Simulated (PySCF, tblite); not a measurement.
**C₄H₇B₂ClO: geometry, infrared bands and NMR shifts**

What infrared bands and NMR shifts should C₄H₇B₂ClO (`C#CB(Cl)OB(C)C`) show?

Computed with tblite 0.8.0 and PySCF 2.14.0, with density-fitted response routines of our own, on a single molecule in the gas phase. Atoms count from 0, in the outputs and in this text.

## (1) Starting geometry

15 atoms, charge 0, multiplicity 1; geometry from: force field or distance geometry start.

Bonds of the start (Å): C0–C1 1.23, C1–B2 1.52, B2–Cl3 1.84, B2–O4 1.48, O4–B5 1.46, B5–C6 1.59, B5–C7 1.58, C0–H8 1.07, C6–H9 1.13, C6–H10 1.10, C6–H11 1.11, C7–H12 1.11, C7–H13 1.11, C7–H14 1.10.

## (2) Relaxing the molecule with GFN2-xTB

What the job is given:

```
{"job": {"kind": "relax", "xc": "GFN2-xTB", "basis": "xTB"}, "charge": 0, "multiplicity": 1}
C      3.440800     0.494100     1.545500
C      2.615800    -0.085500     0.847200
B      1.609000    -0.836100    -0.015300
Cl     2.217300    -2.337300    -0.897000
O      0.644700    -0.005000    -0.763900
B     -0.747300    -0.346200    -0.487200
C     -1.361400    -0.266200     0.982200
C     -1.785200    -0.128100    -1.653000
H      4.149200     1.028400     2.149000
H     -2.390100    -0.723700     0.894400
H     -0.775200    -0.836800     1.721300
H     -1.540400     0.779600     1.312900
H     -2.536500     0.612500    -1.294300
H     -2.297500    -1.097800    -1.830000
H     -1.247600     0.250500    -2.533700
```

The run is started by

```console
OMP_NUM_THREADS=1 python probes_run.py task.json out
```

One launch serves the whole session: the jobs run in the order shown.

The log of the run:

```text
step      E/eV     max force
  0    -631.42347    4.669
  1    -632.01848    3.788
  2    -632.10672    7.020
  3    -632.69937    1.425
  4    -632.74884    0.664
  5    -632.78610    0.502
  6    -632.81668    0.457
  7    -632.85898    0.649
  8    -632.89125    0.508
  9    -632.91493    0.359
 10    -632.93365    0.309
 11    -632.94891    0.273
 12    -632.95825    0.239
 13    -632.96484    0.224
 14    -632.97072    0.205
 15    -632.97698    0.225
 16    -632.98342    0.230
 17    -632.98927    0.207
 18    -632.99396    0.174
 19    -632.99761    0.176
 20    -633.00061    0.143
 21    -633.00345    0.134
 22    -633.00650    0.140
 23    -633.00977    0.141
 24    -633.01267    0.129
 25    -633.01471    0.089
 26    -633.01624    0.094
 27    -633.01783    0.103
 28    -633.01993    0.128
 29    -633.02276    0.143
 30    -633.02615    0.182
 31    -633.03002    0.197
 32    -633.03483    0.220
 33    -633.04084    0.242
 34    -633.04718    0.269
 35    -633.05249    0.216
 36    -633.05667    0.141
 37    -633.06088    0.179
 38    -633.06552    0.185
 39    -633.06975    0.263
 40    -633.07160    0.333
 41    -633.07489    0.142
 42    -633.07722    0.290
 43    -633.08063    0.226
 44    -633.08380    0.160
 45    -633.08794    0.212
 46    -633.09056    0.290
 47    -633.09498    0.287
 48    -633.09884    0.200
 49    -633.10261    0.150
 50    -633.10550    0.171
 51    -633.10764    0.139
 52    -633.10995    0.171
 53    -633.11212    0.111
 54    -633.11397    0.090
 55    -633.11523    0.107
 56    -633.11627    0.085
 57    -633.11702    0.070
 58    -633.11771    0.066
 59    -633.11835    0.072
 60    -633.11890    0.073
 61    -633.11942    0.067
 62    -633.11993    0.054
 63    -633.12047    0.049
 64    -633.12102    0.068
 65    -633.12143    0.051
 66    -633.12177    0.049
 67    -633.12209    0.043
 68    -633.12241    0.037
 69    -633.12269    0.041
 70    -633.12292    0.040
 71    -633.12313    0.047
 72    -633.12347    0.047
 73    -633.12404    0.083
 74    -633.12494    0.125
 75    -633.12608    0.129
 76    -633.12716    0.084
 77    -633.12800    0.068
 78    -633.12875    0.060
 79    -633.12941    0.053
 80    -633.12983    0.048
 81    -633.13011    0.046
 82    -633.13035    0.038
 83    -633.13063    0.043
 84    -633.13093    0.047
 85    -633.13120    0.060
 86    -633.13141    0.071
 87    -633.13158    0.064
 88    -633.13173    0.057
 89    -633.13186    0.041
 90    -633.13200    0.032
 91    -633.13216    0.043
 92    -633.13232    0.037
 93    -633.13240    0.016
 94    -633.13243    0.009
```

Relaxation path: (not every step is listed)

| step | energy from step 0 (eV) | largest force (eV/Å) |
| --- | --- | --- |
| 0 | 0.0000 | 4.6688 |
| 1 | -0.5950 | 3.7879 |
| 2 | -0.6833 | 7.0197 |
| 3 | -1.2759 | 1.4252 |
| 4 | -1.3254 | 0.6644 |
| 5 | -1.3626 | 0.5018 |
| 6 | -1.3932 | 0.4573 |
| 7 | -1.4355 | 0.6492 |
| 8 | -1.4678 | 0.5077 |
| 16 | -1.5600 | 0.2296 |
| 24 | -1.5892 | 0.1292 |
| 32 | -1.6114 | 0.2201 |
| 40 | -1.6481 | 0.3326 |
| 48 | -1.6754 | 0.2003 |
| 56 | -1.6928 | 0.0850 |
| 64 | -1.6976 | 0.0680 |
| 72 | -1.7000 | 0.0466 |
| 80 | -1.7064 | 0.0482 |
| 88 | -1.7083 | 0.0573 |
| 89 | -1.7084 | 0.0407 |
| 90 | -1.7085 | 0.0319 |
| 91 | -1.7087 | 0.0428 |
| 92 | -1.7089 | 0.0371 |
| 93 | -1.7089 | 0.0165 |
| 94 | -1.7090 | 0.0095 |

Distances of close pairs at the start and the end, largest changes first:

| bond | before (Å) | after (Å) | change (Å) |
| --- | --- | --- | --- |
| B2–O4 | 1.477 | 1.299 | -0.178 |
| O4–B5 | 1.460 | 1.316 | -0.144 |
| B2–Cl3 | 1.844 | 1.769 | -0.076 |
| C6–H9 | 1.129 | 1.086 | -0.043 |
| C7–H12 | 1.114 | 1.087 | -0.028 |
| C0–C1 | 1.226 | 1.203 | -0.024 |
| C6–H11 | 1.111 | 1.089 | -0.023 |
| C7–H13 | 1.111 | 1.089 | -0.022 |

The final coordinates are the input of the step that follows.

## (3) Infrared spectrum with GFN2-xTB

What the job is given:

```
{"job": {"kind": "ir", "xc": "GFN2-xTB", "basis": "xTB"}, "charge": 0, "multiplicity": 1}
C      3.632810     0.787152     0.884262
C      2.757953     0.044629     0.524149
B      1.676991    -0.925464     0.058978
Cl     2.172676    -2.579079    -0.325318
O      0.425376    -0.602238    -0.070551
B     -0.861086    -0.351957    -0.187106
C     -1.817945    -0.583253     1.066956
C     -1.436750     0.195149    -1.568784
H      4.397062     1.438043     1.197389
H     -2.770447    -1.018747     0.778563
H     -1.365049    -1.222326     1.820494
H     -2.042000     0.369540     1.543302
H     -2.166833     0.985986    -1.418737
H     -1.951030    -0.604354    -2.099029
H     -0.656141     0.569254    -2.226480
```

The log of the run:

```text
mode    cm-1     km/mol
  1      32.7      0.54
  2      54.5      0.50
  3      58.7      0.14
  4      63.4      0.29
  5      66.2      0.54
  6     114.4      0.53
  7     200.7      0.22
  8     244.5      0.04
  9     314.7      4.02
 10     373.6      4.06
 11     404.3      0.35
 12     414.5      1.36
 13     474.7     15.16
 14     497.3     27.22
 15     662.8      0.56
 16     693.7     32.55
 17     712.2     96.37
 18     765.8      3.52
 19     842.2      1.06
 20     865.6     89.24
 21     909.2    125.56
 22     950.7     91.55
 23    1113.5    153.58
 24    1223.5     28.24
 25    1378.4     36.86
 26    1383.9     31.57
 27    1485.7     11.07
 28    1485.9      6.30
 29    1490.4     55.39
 30    1490.9      7.34
 31    1550.6    808.57
 32    2215.1     40.92
 33    3020.4      1.99
 34    3022.6     38.51
 35    3041.8     32.35
 36    3043.8      9.82
 37    3045.8     33.42
 38    3050.2     31.68
 39    3366.8      0.47
```

The strongest bands and the atoms that carry them (share of the mass-weighted mode):

| cm⁻¹ | km/mol | atoms |
| --- | --- | --- |
| 712 | 96.4 | H8 23 %, C7 17 %, C6 17 %, B2 13 % |
| 866 | 89.2 | B2 34 %, H10 14 %, H14 13 % |
| 909 | 125.6 | B5 27 %, H11 15 %, H13 14 %, H12 11 % |
| 951 | 91.5 | B2 40 % |
| 1114 | 153.6 | B5 68 % |
| 1490 | 55.4 | H12 29 %, H14 21 %, H9 18 % |
| 1551 | 808.6 | O4 52 %, B2 25 %, B5 18 % |
| 2215 | 40.9 | C1 57 %, C0 34 % |

## (4) Shielding tensors: PBE0/pcSseg-1

Settings changed since step 3:

```diff
@@ -1,2 +1,2 @@
-{"job": {"kind": "ir", "xc": "GFN2-xTB", "basis": "xTB"}, "charge": 0, "multiplicity": 1}
+{"job": {"kind": "nmr", "xc": "PBE0", "basis": "pcSseg-1"}, "charge": 0, "multiplicity": 1}
 C      3.632810     0.787152     0.884262
```

Method: GIAO PBE0/pcSseg-1 NMR shielding, non-relativistic, gas phase.

The log of the run:

```text
coarse grid: 13568 points
cycle   1  E = -741.1404860566  dE =  1.007e+00  |g| = 7.413e-01  |ddm| = 3.459e+00
cycle   2  E = -741.0500885697  dE =  9.040e-02  |g| = 1.022e+00  |ddm| = 1.138e+00
cycle   3  E = -741.2503637993  dE = -2.003e-01  |g| = 1.792e-01  |ddm| = 6.589e-01
cycle   4  E = -741.2569754212  dE = -6.612e-03  |g| = 4.220e-02  |ddm| = 1.404e-01
cycle   5  E = -741.2571017963  dE = -1.264e-04  |g| = 3.628e-02  |ddm| = 5.107e-02
cycle   6  E = -741.2574290733  dE = -3.273e-04  |g| = 5.197e-03  |ddm| = 2.457e-02
cycle   7  E = -741.2574353202  dE = -6.247e-06  |g| = 1.256e-03  |ddm| = 5.348e-03
final grid: 127808 points
cycle   8  E = -741.3126920796  dE = -4.478e-05  |g| = 1.155e-02  |ddm| = 2.726e-02
cycle   9  E = -741.3126658074  dE =  2.627e-05  |g| = 1.681e-02  |ddm| = 1.613e-02
cycle  10  E = -741.3127187006  dE = -5.289e-05  |g| = 1.729e-03  |ddm| = 9.359e-03
cycle  11  E = -741.3127193339  dE = -6.333e-07  |g| = 3.006e-04  |ddm| = 1.418e-03
cycle  12  E = -741.3127193511  dE = -1.720e-08  |g| = 7.808e-05  |ddm| = 2.586e-04
cycle  13  E = -741.3127193514  dE = -2.690e-10  |g| = 7.185e-05  |ddm| = 1.029e-04
cycle  14  E = -741.3127193527  dE = -1.290e-09  |g| = 1.060e-05  |ddm| = 4.872e-05
cycle  15  E = -741.3127193527  dE = -2.728e-11  |g| = 1.871e-06  |ddm| = 9.904e-06
converged SCF energy = -741.3127193527

GIAO shielding tensors (ppm)
atom      isotropic    diamagn.    paramagn.     s11        s22        s33       span
  0 C       83.809     260.817    -177.008      5.787     23.630    222.009    216.222
  1 C       98.415     256.111    -157.696     -4.986      6.487    293.743    298.729
  2 B       79.092     196.526    -117.434     63.004     73.353    100.919     37.915
  3 Cl     757.667    1146.305    -388.638    513.420    825.290    934.290    420.869
  4 O       47.022     391.911    -344.890    -15.916     64.865     92.116    108.031
  5 B       50.632     192.404    -141.772    -11.929     63.165    100.662    112.591
  6 C      177.847     253.881     -76.033    164.142    173.696    195.705     31.563
  7 C      177.958     254.100     -76.142    163.604    174.324    195.944     32.340
  8 H       29.230      33.074      -3.843     24.804     24.991     37.896     13.092
  9 H       31.007      29.843       1.165     27.317     29.453     36.252      8.935
 10 H       31.409      31.363       0.046     27.036     30.399     36.792      9.755
 11 H       31.138      31.087       0.051     28.029     28.580     36.805      8.776
 12 H       31.002      30.943       0.059     27.279     29.468     36.258      8.979
 13 H       31.113      29.625       1.488     28.093     28.541     36.705      8.612
 14 H       31.387      31.997      -0.610     27.037     30.228     36.895      9.858
```

Run time: 55 s. Hardware: 1 thread of Arm Neoverse N1, shared host; peak memory 0.8 GiB.

The references, computed at this level on geometries of the same kind, shield at (ppm): 1H TMS 31.72, 13C TMS 186.9, 17O H2O 336.1, 11B BF3·OEt2 100.1, 35Cl HCl 950. Their shielding less the atom's gives the shift. The references are single molecules in the gas phase, so shifts against H2O, NH3, PH3, H3PO4 or CFCl3 are not on the usual liquid scales and can be off by tens of ppm. Atoms listed in one row are averaged.

| atoms | environment | σ (ppm) | δ (ppm) | δ scaled to CDCl3 |
| --- | --- | --- | --- | --- |
| C0 | terminal alkyne carbon | 83.8 | 103.1 | 98.7 |
| C1 | alkyne carbon | 98.4 | 88.5 | 84.5 |
| C6, C7 | methyl carbon bonded to B | 177.9 | 9.0 | 6.9 |
| H8 | hydrogen on a terminal alkyne carbon | 29.23 | 2.49 | 2.45 |
| H9, H10, H11, H12, H13, H14 | hydrogen on a methyl carbon bonded to B | 31.18 | 0.54 | 0.62 |
| B5 | boron bonded to 2 C, O | 50.6 | 49.4 | – |
| B2 | boron bonded to C, Cl, O | 79.1 | 21.0 | – |
| Cl3 | chlorine bonded to B | 758 | 192 | – |
| O4 | oxygen bonded to 2 B | 47.0 | 289.1 | – |

The scaled column applies a straight-line fit of computed shieldings to shifts measured in CDCl3, with any fitted terms for Cl, Br or S neighbours (root-mean-square error 0.16 ppm for H, 1.9 ppm for C).

The run also stored atomic charges by several schemes (e):

| atoms | Mulliken | IAO | Hirshfeld | ESP fit |
| --- | --- | --- | --- | --- |
| C0 | -0.22 | -0.16 | -0.07 | -0.33 |
| C1 | -0.04 | -0.16 | -0.13 | -0.14 |
| B2 | 0.54 | 0.32 | 0.23 | 0.43 |
| Cl3 | -0.24 | -0.10 | -0.10 | -0.20 |
| O4 | -0.32 | -0.32 | -0.16 | -0.35 |
| B5 | 0.48 | 0.45 | 0.26 | 0.77 |
| C6, C7 | -0.52 | -0.59 | -0.20 | -0.79 |

Mayer bond orders: C0–C1 2.52, C1–B2 1.01, B2–Cl3 1.07, B2–O4 1.21, O4–B5 1.11, B5–C6 1.03, B5–C7 1.03.

The fields below are evaluated on a grid from the run's orbitals.

Frontier orbitals at PBE0/pcSseg-1, with the share of their density that lies nearest to each atom:

| orbital | energy (eV) | lies on |
| --- | --- | --- |
| HOMO | -8.35 | O4 15 %; 4 C atoms about 13 % each; B5 13 % |
| LUMO | -1.33 | B2 37 %; C0 23 %; C1 14 % |

ELF in a plane through or near 6 of the atoms.

Values, 10 rows by 14 columns:
```
0.00 0.00 0.00 0.00 0.00 0.00 0.00 0.00 0.00 0.00 0.00 0.00 0.00 0.00
0.00 0.00 0.00 0.00 0.00 0.00 0.00 0.00 0.02 0.00 0.00 0.00 0.00 0.00
0.00 0.00 0.00 0.00 0.00 0.00 0.00 0.88 0.94 0.09 0.03 0.00 0.00 0.00
0.00 0.00 0.01 0.23 0.29 0.04 0.01 0.37 0.61 0.95 0.93 0.00 0.00 0.00
0.00 0.00 0.19 0.70 0.69 0.53 0.55 0.27 0.96 0.76 0.65 0.00 0.00 0.00
0.00 0.00 0.27 0.77 0.31 0.77 0.74 0.57 0.47 0.08 0.01 0.00 0.00 0.00
0.00 0.00 0.08 0.48 0.56 0.14 0.19 0.10 0.30 0.70 0.08 0.00 0.00 0.00
0.00 0.00 0.00 0.01 0.03 0.00 0.00 0.98 0.98 0.35 0.05 0.00 0.00 0.00
0.00 0.00 0.00 0.00 0.00 0.00 0.00 0.35 0.53 0.02 0.00 0.00 0.00 0.00
0.00 0.00 0.00 0.00 0.00 0.00 0.00 0.00 0.00 0.00 0.00 0.00 0.00 0.00
```
The map spans 14.5 Å across and 9.7 Å up, centred on the molecule. Atoms in the plane (x, y in Å): C1 (-2.8, 0.0), B5 (0.9, 0.0), C6 (1.6, 1.4), C7 (1.7, -1.4), H9 (2.6, 1.4), H14 (1.0, -2.2).

log10 of the density (e/Å³) in the same plane.

Values, 10 rows by 14 columns:
```
-4.0 -4.0 -4.0 -4.0 -4.0 -4.0 -4.0 -4.0 -4.0 -4.0 -4.0 -4.0 -4.0 -4.0
-4.0 -4.0 -4.0 -4.0 -4.0 -4.0 -4.0 -3.0 -2.6 -3.0 -3.9 -4.0 -4.0 -4.0
-4.0 -4.0 -4.0 -3.6 -3.4 -3.7 -3.3 -1.4 -0.7 -1.6 -2.5 -3.9 -4.0 -4.0
-4.0 -4.0 -2.7 -1.9 -1.7 -2.1 -2.2 -1.0  0.3 -0.1 -1.3 -3.2 -4.0 -4.0
-4.0 -3.4 -1.7 -0.6 -0.2 -0.7 -0.6 -0.5  0.1 -0.4 -1.6 -3.4 -4.0 -4.0
-4.0 -3.2 -1.4 -0.2  0.8 -0.3  0.0  0.0  0.0 -1.1 -2.3 -3.8 -4.0 -4.0
-4.0 -3.8 -2.2 -1.4 -1.0 -1.4 -1.4 -0.9  0.3 -0.2 -1.8 -3.5 -4.0 -4.0
-4.0 -4.0 -3.5 -2.7 -2.5 -2.9 -2.9 -0.9  0.0 -0.9 -2.1 -3.7 -4.0 -4.0
-4.0 -4.0 -4.0 -4.0 -4.0 -4.0 -3.7 -2.2 -1.7 -2.4 -3.3 -4.0 -4.0 -4.0
-4.0 -4.0 -4.0 -4.0 -4.0 -4.0 -4.0 -3.9 -3.6 -4.0 -4.0 -4.0 -4.0 -4.0
```
The map spans 14.5 Å across and 9.7 Å up, centred on the molecule. Atoms in the plane (x, y in Å): C1 (-2.8, 0.0), B5 (0.9, 0.0), C6 (1.6, 1.4), C7 (1.7, -1.4), H9 (2.6, 1.4), H14 (1.0, -2.2).

On the surface of density 0.002 e/bohr³ the electrostatic potential runs from -0.74 V near Cl3 to 1.63 V near H8.

## (5) Outcome

| quantity | value |
| --- | --- |
| strongest single infrared mode (GFN2-xTB) | 1551 cm⁻¹, 809 km/mol |
| zero-point energy (GFN2-xTB) | 65.9 kcal/mol |
| 13C shifts against TMS (PBE0/pcSseg-1, means over atoms taken as alike) | 103.1, 88.5, 9.0 ppm |
| 1H shifts against TMS (PBE0/pcSseg-1, means over atoms taken as alike) | 2.49, 0.54 ppm |
| 11B shifts against BF3·OEt2 (PBE0/pcSseg-1) | 49.4, 21.0 ppm |
| 35Cl shifts against HCl (PBE0/pcSseg-1) | 192 ppm |
| 17O shifts against H2O (PBE0/pcSseg-1) | 289.1 ppm |
| surface potential, least and greatest | -0.74 V and 1.63 V |

What this shows: Over 94 steps the energy fell by 1.709 eV; of the close pairs, B2–O4 changed most, 1.477 to 1.299 Å. No mode is imaginary among the 39: a minimum at this level. The strongest single mode, at 1551 cm⁻¹, moves mainly O4. Unscaled tight-binding wavenumbers are off by several per cent, some by more. Its intensities can rank the bands wrongly. At PBE0/pcSseg-1: Shielding is most anisotropic at Cl3 (span 421 ppm, paramagnetic term -389 ppm). By nearest atom (PBE0/pcSseg-1), the HOMO sits on O4 15 %; 4 C atoms about 13 % each and the LUMO on B2 37 %; C0 23 %.
